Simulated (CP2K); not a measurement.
# C2H6Zn (dimethylzinc): AM1

Aim: the vertical ionisation energy of C2H6Zn (dimethylzinc) at AM1, from 2 runs. 

The calculation is run with CP2K 2026.2.

10 further runs of the same task are left out: 4 that didn't finish, 6 set aside as unsound or not needed.

### Step 1. The molecule

C2H6Zn: 9 atoms, total charge 0, spin state singlet. As SMILES, `[CH3][Zn][CH3]`. The shape is that of a PBE0-D4/def2-TZVP optimisation.

Bond lengths: C1–Zn2 1.943 Å, Zn2–C3 1.943 Å, C1–H4 1.093 Å, C1–H5 1.093 Å, C1–H6 1.093 Å, C3–H7 1.093 Å, C3–H8 1.093 Å, C3–H9 1.093 Å. Some angles: C1–Zn2–C3 180.0°, Zn2–C1–H4 111.1°, Zn2–C1–H5 111.1°, Zn2–C1–H6 111.1°, Zn2–C3–H7 111.1°, Zn2–C3–H8 111.1°, Zn2–C3–H9 111.1°, H4–C1–H5 107.8°, H4–C1–H6 107.8°, H5–C1–H6 107.8°.

### Step 2. A single-point energy at AM1

Contents of run.inp:

```
&global
 project run
 run_type ENERGY
 print_level MEDIUM
&end global
&force_eval
 method Quickstep
 &dft
  ! Quickstep
  &qs
   method AM1
   eps_default 1.0E-10
   &se
    &coulomb
     cutoff [angstrom] 50
     rc_range [angstrom] 0
    &end coulomb
    &exchange
     cutoff [angstrom] 50
     rc_range [angstrom] 0
    &end exchange
   &end se
  &end qs
  &poisson
   periodic NONE
   poisson_solver ANALYTIC
  &end poisson
  &scf
   scf_guess ATOMIC
   eps_scf 1.0E-06
   max_scf 150
   added_mos 8
   &diagonalization
    algorithm STANDARD
   &end diagonalization
   &mixing
    method DIRECT_P_MIXING
    alpha 0.4
   &end mixing
   &smear ON
    method FERMI_DIRAC
    electronic_temperature [K] 300
   &end smear
  &end scf
  &print
   &moments
    periodic F
    reference COM
    max_moment 1
   &end moments
   &mo ON
    energies T
    occupation_numbers T
    ndigits 6
    &each
     qs_scf 0
    &end each
    add_last NUMERIC
   &end mo
   &hirshfeld OFF
   &end hirshfeld
  &end print
 &end dft
 &subsys
  ! box in angstrom
  &cell
   abc 15.8 16.4 16
   periodic NONE
  &end cell
  &coord
   UNIT bohr
   C     -1.7655711     2.4577778    -2.0541323
   Zn     0.0190862    -0.0094486    -0.0037795
   C      1.8027987    -2.4770530     2.0469513
   H     -3.4145461     1.6132592    -2.9687597
   H     -0.5436742     3.2185815    -3.5364335
   H     -2.4252745     4.0434470    -0.9057457
   H      0.8830690    -4.3250162     1.9570004
   H      3.7520512    -2.7115680     1.4033106
   H      1.8593015    -1.8972850     4.0292740
  &end coord
  &topology
   &center_coordinates
   &end center_coordinates
  &end topology
 &end subsys
&end force_eval
```

Started as:

```sh
$ OMP_NUM_THREADS=1 cp2k.psmp run.inp > run.out
```

What it wrote:

```text
CP2K| version string:                                       CP2K version 2026.2
[...]
 GLOBAL| Method name                                                        CP2K
[...]
 GLOBAL| Run type                                                         ENERGY
[...]
                             - Atoms:                                          9
[...]
                             - Spherical basis functions:                     18
[...]
 Number of electrons:                                                         16
[...]
     1 P_Mix/Diag. 0.40E+00    0.0     0.85791197        -8.5675295250 -8.57E+00
[...]
    16 DIIS/Diag.  0.40E-06    0.0     0.00000087       -13.5625073683 -1.23E-11
  *** SCF run converged in    16 steps ***
  Core-core repulsion energy [eV]:                            612.80130105649130
  Core Hamiltonian energy [eV]:                              -562.35105979308878
  Two-electron integral energy [eV]:                         -839.00967063964424
  Electronic energy [eV]:                                    -981.85589511291084
  Electronic entropic energy:                                  -0.00000000000000
  Fermi energy:                                                 0.01932012122876
  Total energy [eV]:                                         -369.05459405641955
  Atomic reference energy [eV]:                               370.01894567516155
  Heat of formation [kcal/mol]:                                22.23847839271994
[...]
 SE_DIPOLE| Moment [Debye]         -0.00046342      -0.00012979       0.00024649
 SE_DIPOLE| Derivative [a.u.]       0.00000000       0.00000000       0.00000000
 ENERGY| Total FORCE_EVAL ( QS ) energy [hartree]            -13.562507368308641
[...]
```

Wall time 0.22 s (1 thread of Arm Neoverse V2, shared host).

### Step 3. The doublet cation, same level

Contents of molecule.inp:

```
&FORCE_EVAL
    METHOD QS
    &DFT
        CHARGE 1
        MULTIPLICITY 2
        UKS T
        &QS
            METHOD AM1
            EPS_DEFAULT 1.0E-10
            &SE
                &COULOMB
                    CUTOFF [angstrom] 50
                    RC_RANGE [angstrom] 0
                &END
                &EXCHANGE
                    CUTOFF [angstrom] 50
                    RC_RANGE [angstrom] 0
                &END
            &END
        &END
        &POISSON
            PERIODIC NONE
            POISSON_SOLVER ANALYTIC
        &END
        &SCF
            SCF_GUESS ATOMIC
            EPS_SCF 1.0E-06
            MAX_SCF 150
            ADDED_MOS 8
            &DIAGONALIZATION
                ALGORITHM STANDARD
            &END
            &MIXING
                METHOD DIRECT_P_MIXING
                ALPHA 0.4
            &END
            &SMEAR ON
                METHOD FERMI_DIRAC
                ELECTRONIC_TEMPERATURE [K] 300
                FIXED_MAGNETIC_MOMENT 1.0
            &END
        &END
        &PRINT
            &MOMENTS
                PERIODIC F
                REFERENCE COM
                MAX_MOMENT 1
            &END
            &MO ON
                ENERGIES T
                OCCUPATION_NUMBERS T
                NDIGITS 6
                &EACH
                    QS_SCF 0
                &END
                ADD_LAST NUMERIC
            &END
            &HIRSHFELD OFF
            &END
        &END
    &END
    &SUBSYS
        &CELL
            ABC [angstrom] 15.8 16.4 16
            PERIODIC NONE
        &END
        &COORD
            UNIT bohr
            C     -1.7655711     2.4577778    -2.0541323
            Zn     0.0190862    -0.0094486    -0.0037795
            C      1.8027987    -2.4770530     2.0469513
            H     -3.4145461     1.6132592    -2.9687597
            H     -0.5436742     3.2185815    -3.5364335
            H     -2.4252745     4.0434470    -0.9057457
            H      0.8830690    -4.3250162     1.9570004
            H      3.7520512    -2.7115680     1.4033106
            H      1.8593015    -1.8972850     4.0292740
        &END
        &TOPOLOGY
            &CENTER_COORDINATES
            &END
        &END
    &END
&END

&GLOBAL
    PROJECT_NAME molecule
    RUN_TYPE ENERGY
    PRINT_LEVEL MEDIUM
&END
```

Started as:

```sh
$ OMP_NUM_THREADS=1 cp2k.psmp -i molecule.inp -o molecule.out
```

What it wrote:

```text
CP2K| version string:                                       CP2K version 2026.2
[...]
 GLOBAL| Method name                                                        CP2K
[...]
 GLOBAL| Run type                                                         ENERGY
[...]
                             - Atoms:                                          9
[...]
                             - Spherical basis functions:                     18
[...]
 Number of electrons:                                                          8
[...]
     1 P_Mix/Diag. 0.40E+00    0.0     0.42314067        -8.2768211125 -8.28E+00
[...]
    20 DIIS/Diag.  0.16E-06    0.0     0.00000092       -13.2209467811 -1.44E-11
  *** SCF run converged in    20 steps ***
  Core-core repulsion energy [eV]:                            612.80130105649130
  Core Hamiltonian energy [eV]:                              -535.60393241482257
  Two-electron integral energy [eV]:                         -873.91525289869548
  Electronic energy [eV]:                                    -972.56155886417037
  Electronic entropic energy:                                  -0.00000000000000
  Fermi energy:                                                -0.28314171051815
  Total energy [eV]:                                         -359.76025780767907
  Atomic reference energy [eV]:                               370.01894567516155
  Heat of formation [kcal/mol]:                               236.57098100407728
[...]
 SE_DIPOLE| Moment [Debye]          0.00044034       0.00010623       0.00013571
 SE_DIPOLE| Derivative [a.u.]       0.00000000       0.00000000       0.00000000
 ENERGY| Total FORCE_EVAL ( QS ) energy [hartree]            -13.220946781102374
[...]
```

It took 0.24 s on 1 thread of Arm Neoverse V2, shared host.

### Step 4. Summary of results

At AM1:

```
                                          quantity           value
                      singlet C2H6Zn: total energy    -13.56251 Eh
                     singlet C2H6Zn: dipole moment          0.00 D
                       singlet C2H6Zn: HOMO energy        -9.92 eV
                       singlet C2H6Zn: LUMO energy         1.42 eV
                     singlet C2H6Zn: HOMO–LUMO gap        11.35 eV
                 singlet C2H6Zn: heat of formation   22.2 kcal/mol
                      doublet cation: total energy    -13.22095 Eh
doublet cation: HOMO energy (highest over α and β)       -17.03 eV
 doublet cation: LUMO energy (lowest over α and β)        -8.62 eV
                 doublet cation: heat of formation  236.6 kcal/mol
vertical ionisation energy (to the doublet cation)        9.294 eV
```

**Reading.** Removing an electron at fixed nuclei costs 9.29 eV (897 kJ/mol).
